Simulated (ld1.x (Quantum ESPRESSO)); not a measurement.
**An ultrasoft potential for lutetium, from input to tests**

Task: generate the file, and judge it by its errors in other configurations, its logarithmic derivatives, its ghosts and its cutoff.

Method: ld1.x (Quantum ESPRESSO) 7.5, PBE, scalar-relativistic.

## Step 1: The atom and the settings

Typed settings, in words:

```json
{
 "element": "lutetium (Lu, Z = 71)",
 "type": "ultrasoft",
 "frozen core": "[Kr] 4d10",
 "valence charge": "25",
 "reference configuration": "4f14 5s2 5p6 5d1 6s1.5 6p0 (charge +0.5)",
 "partial waves": "5s (bound): rcut 1.80, rcutus 2.15 bohr; 6s (bound): rcut 1.80, rcutus 2.15 bohr; 5p (bound): rcut 2.05, rcutus 2.65 bohr; 6p (bound, empty): rcut 2.05, rcutus 2.65 bohr; 5d (bound): rcut 2.65, rcutus 3.25 bohr; 5d channel at 4.25 Ry: rcut 2.65, rcutus 3.25 bohr; 4f (bound): rcut 0.85, rcutus 1.00 bohr; 4f channel at 0.45 Ry: rcut 0.85, rcutus 1.00 bohr",
 "local potential": "all-electron potential smoothed inside 1.10 bohr (lloc = -2)",
 "core correction": "a·sin(br)/r model core inside 0.55 bohr",
 "augmentation charge": "built from norm-conserving waves at rcut, not smoothed further"
}
```

## Step 2: Generating the potential

File Lu.in:

```
 &input
   title='Lu', zed=71., rel=1, dft='PBE', iswitch=3,
   config='[Xe] 4f14 5d1 6s1.5 6p0',
   nld=4, rlderiv=3.55, eminld=-7.0, emaxld=5.0, deld=0.02
 /
 &inputp
   pseudotype=3, tm=.true., lloc=-2, rcloc=1.10,
   nlcc=.true., rcore=0.55,
   file_pseudopw='Lu.UPF', file_wfcaegen='ae.wfc', file_wfcncgen='nc.wfc', file_beta='beta', file_chi='chi', file_wfcusgen='us.wfc'
 /
8
5S  1  0   2.00   0.00  1.80  2.15  0.0
6S  2  0   1.50   0.00  1.80  2.15  0.0
5P  2  1   6.00   0.00  2.05  2.65  0.0
6P  3  1   0.00   0.00  2.05  2.65  0.0
5D  3  2   1.00   0.00  2.65  3.25  0.0
5D  3  2   0.00   4.25  2.65  3.25  0.0
4F  4  3  14.00   0.00  0.85  1.00  0.0
4F  4  3   0.00   0.45  0.85  1.00  0.0
 &test
   configts(1)='4f14 5s2 5p6 5d1 6s1.5 6p0'
 /
```

Started as:

```sh
$ ld1.x < Lu.in > Lu.out
```

Output in Lu.out (without the banner and most projector matrices):

```text
     Program LD1 v.7.5
     --------------------------- All-electron run ----------------------------

     Lu
     scalar relativistic calculation

     atomic number is 71.00
     dft =PBE   lsd =0 sic =0 latt =0  beta=0.20 tr2=1.0E-14
     Exchange-correlation= PBE
                           (   1   4   3   4   0   0   0)
     mesh =1271 r(mesh) = 100.71756 a.u. xmin = -7.00 dx = 0.01250
     1 Ry =  13.60569312 eV, c = 137.03599908

     n l     nl                  e(Ry)          e(Ha)          e(eV)
     1 0     1S 1( 2.00)     -4648.7703     -2324.3852    -63249.7425
     2 0     2S 1( 2.00)      -791.5175      -395.7588    -10769.1447
     2 1     2P 1( 6.00)      -696.2879      -348.1440     -9473.4797
     3 0     3S 1( 2.00)      -179.5564       -89.7782     -2442.9895
     3 1     3P 1( 6.00)      -150.9844       -75.4922     -2054.2475
     4 0     4S 1( 2.00)       -35.9317       -17.9658      -488.8755
     4 1     4P 1( 6.00)       -26.5585       -13.2793      -361.3469
     3 2     3D 1(10.00)      -116.7084       -58.3542     -1587.8991
     5 0     5S 1( 2.00)        -4.7207        -2.3603       -64.2280
     5 1     5P 1( 6.00)        -2.5604        -1.2802       -34.8357
     4 2     4D 1(10.00)       -14.3383        -7.1692      -195.0831
     4 3     4F 1(14.00)        -0.9401        -0.4701       -12.7910
     5 2     5D 1( 1.00)        -0.3421        -0.1710        -4.6541
     6 0     6S 1( 1.50)        -0.5391        -0.2696        -7.3349
     6 1     6P 1( 0.00)        -0.2627        -0.1313        -3.5741

     final scf error:  2.2E-15 reached in  33 iterations

     Etot =  -29126.478068 Ry,  -14563.239034 Ha, -396285.922346 eV

     Ekin =   31830.750064 Ry,   15915.375032 Ha,  433079.417252 eV
     Encl =  -71764.322859 Ry,  -35882.161429 Ha, -976403.353996 eV
     Eh   =   11407.237848 Ry,    5703.618924 Ha,  155203.377545 eV
     Exc  =    -600.143122 Ry,    -300.071561 Ha,   -8165.363147 eV

     normalization and overlap integrals

     s(1S/1S) =  1.000000  <r> =   0.0193  <r2> =    0.0005  r(max) =   0.0121
     s(2S/2S) =  1.000000  <r> =   0.0818  <r2> =    0.0079  r(max) =   0.0689
     s(2P/2P) =  1.000000  <r> =   0.0729  <r2> =    0.0065  r(max) =   0.0564
     s(3S/3S) =  1.000000  <r> =   0.2126  <r2> =    0.0517  r(max) =   0.1969
     s(3P/3P) =  1.000000  <r> =   0.2123  <r2> =    0.0523  r(max) =   0.1920
     s(4S/4S) =  1.000000  <r> =   0.4779  <r2> =    0.2579  r(max) =   0.4437
     s(4P/4P) =  1.000000  <r> =   0.5078  <r2> =    0.2935  r(max) =   0.4664
     s(3D/3D) =  1.000000  <r> =   0.1925  <r2> =    0.0434  r(max) =   0.1572
     s(5S/5S) =  1.000000  <r> =   1.1713  <r2> =    1.5456  r(max) =   1.0380
     s(5P/5P) =  1.000000  <r> =   1.3942  <r2> =    2.2159  r(max) =   1.1910
     s(4D/4D) =  1.000000  <r> =   0.5475  <r2> =    0.3481  r(max) =   0.4782
     s(4F/4F) =  1.000000  <r> =   0.7243  <r2> =    0.6998  r(max) =   0.4664
     s(5D/5D) =  1.000000  <r> =   2.6729  <r2> =    8.8669  r(max) =   1.8218
     s(6S/6S) =  1.000000  <r> =   3.4916  <r2> =   13.8177  r(max) =   3.0036
     s(6P/6P) =  1.000000  <r> =   4.7846  <r2> =   26.1046  r(max) =   4.0041

     ------------------------ End of All-electron run ------------------------

     --------------------- Generating US pseudopotential ---------------------

      Generating local potential from pseudized AE potential:
      Matching radius rcloc =   1.1000
      Enforcing V''(0)=0 (lloc=-2)

      Local pseudo, rcloc= 1.091 Estimated cut-off energy=    26.54 Ry

      Computing core charge for nlcc:

       r > 0.56 : true rho core
       r < 0.56 : rho core = a sin(br)/r    a= 105.93  b=   4.37

      Integrated core pseudo-charge :  21.07

      Wfc   5S  rcut= 1.799  Using Troullier-Martins method
      Wfc-us  5S rcutus= 2.143  Estimated cut-off energy=    12.38 Ry

      Wfc   6S  rcut= 1.799  Using Troullier-Martins method
      Wfc-us  6S rcutus= 2.143  Estimated cut-off energy=    25.26 Ry

      Wfc   5P  rcut= 2.039  Using Troullier-Martins method
      Wfc-us  5P rcutus= 2.618  Estimated cut-off energy=    12.79 Ry

      Wfc   6P  rcut= 2.039  Using Troullier-Martins method
      Wfc-us  6P rcutus= 2.618  Estimated cut-off energy=    24.08 Ry

      Wfc   5D  rcut= 2.618  Using Troullier-Martins method
      Wfc-us  5D rcutus= 3.278  Estimated cut-off energy=    10.75 Ry

      Wfc   5D  rcut= 2.618  Using Troullier-Martins method
      Wfc-us  5D rcutus= 3.278  Estimated cut-off energy=    16.37 Ry

      Wfc   4F  rcut= 0.850  Using Troullier-Martins method
      Wfc-us  4F rcutus= 1.012  Estimated cut-off energy=   154.52 Ry

      Wfc   4F  rcut= 0.850  Using Troullier-Martins method
      Wfc-us  4F rcutus= 1.012  Estimated cut-off energy=   172.20 Ry

     ------------------- End of pseudopotential generation -------------------

     [... the all-electron block is printed once more ...]


     Computing logarithmic derivative in   3.55583
     Computing logarithmic derivative in   3.55583
     Computing the partial wave expansion
     R is outside the sphere for l=    0 j= 0.00
     R is outside the sphere for l=    0 j= 0.00
     R is outside the sphere for l=    1 j= 0.00
     R is outside the sphere for l=    1 j= 0.00
     R is outside the sphere for l=    2 j= 0.00
     R is outside the sphere for l=    2 j= 0.00
     R is outside the sphere for l=    3 j= 0.00
     R is outside the sphere for l=    3 j= 0.00

     ---------------------- Testing the pseudopotential ----------------------

     Lu
     scalar relativistic calculation

     atomic number is 71.00   valence charge is 25.00
     dft =PBE   lsd =0 sic =0 latt =0  beta=0.20 tr2=1.0E-14
     mesh =1271 r(mesh) = 100.71756 xmin = -7.00 dx = 0.01250

     n l     nl             e AE (Ry)        e PS (Ry)    De AE-PS (Ry)
     4 3     4F   1(14.00)       -0.94012       -0.99763        0.05750  !
     1 0     5S   1( 2.00)       -4.72067       -4.75506        0.03438  !
     2 1     5P   1( 6.00)       -2.56037       -2.59306        0.03268  !
     3 2     5D   1( 1.00)       -0.34207       -0.37432        0.03225  !
     2 0     6S   1( 1.50)       -0.53911       -0.47365       -0.06546  !
     3 1     6P   1( 0.00)       -0.26269       -0.24076       -0.02193  !

     eps = 6.9E-15  iter = 16

     Etot =  -29126.478068 Ry,  -14563.239034 Ha, -396285.922346 eV
     Etotps =  -629.046567 Ry,    -314.523283 Ha,   -8558.614544 eV

     Ekin =     190.832142 Ry,      95.416071 Ha,    2596.403556 eV
     Encl =   -1280.920886 Ry,    -640.460443 Ha,  -17427.816484 eV
     Ehrt =     519.212747 Ry,     259.606373 Ha,    7064.249297 eV
     Ecxc =    -147.762859 Ry,     -73.881430 Ha,   -2010.416121 eV
     (Ecc =     -77.713551 Ry,     -38.856775 Ha,   -1057.346724 eV)
     Epseu=      89.592290 Ry,      44.796145 Ha,    1218.965209 eV

     ---------------------- End of pseudopotential test ----------------------
```

It took 3.6 s on 1 thread of Neoverse-V1, shared host. (Generation and the later configuration tests together.)

All-electron and pseudo partial waves u(r) = r·R(r), from the program's wave files:

```
r (bohr)    6s AE    6s PS
   0.163   0.1176   0.2910
   0.325  -0.1472   0.5322
   0.488  -0.0889   0.6892
   0.650   0.1297   0.7412
   0.813   0.2627   0.6913
   0.975   0.2752   0.5609
   1.138   0.2035   0.3804
   1.300   0.0889   0.1856
   1.463  -0.0407   0.0019
   1.625  -0.1658  -0.1529
   1.788  -0.2783  -0.2769
   1.950  -0.3729  -0.3733
   2.113  -0.4498  -0.4498
   2.275  -0.5088  -0.5088
   2.438  -0.5524  -0.5524
   2.600  -0.5819  -0.5819
   2.763  -0.5997  -0.5997
   2.925  -0.6075  -0.6075
   3.088  -0.6068  -0.6068
   3.250  -0.5992  -0.5992
   3.413  -0.5859  -0.5859
   3.575  -0.5681  -0.5681
   3.738  -0.5467  -0.5467
   3.900  -0.5229  -0.5229
   4.063  -0.4971  -0.4971
   4.225  -0.4704  -0.4704
```

(Continued in part 2 of 2.)
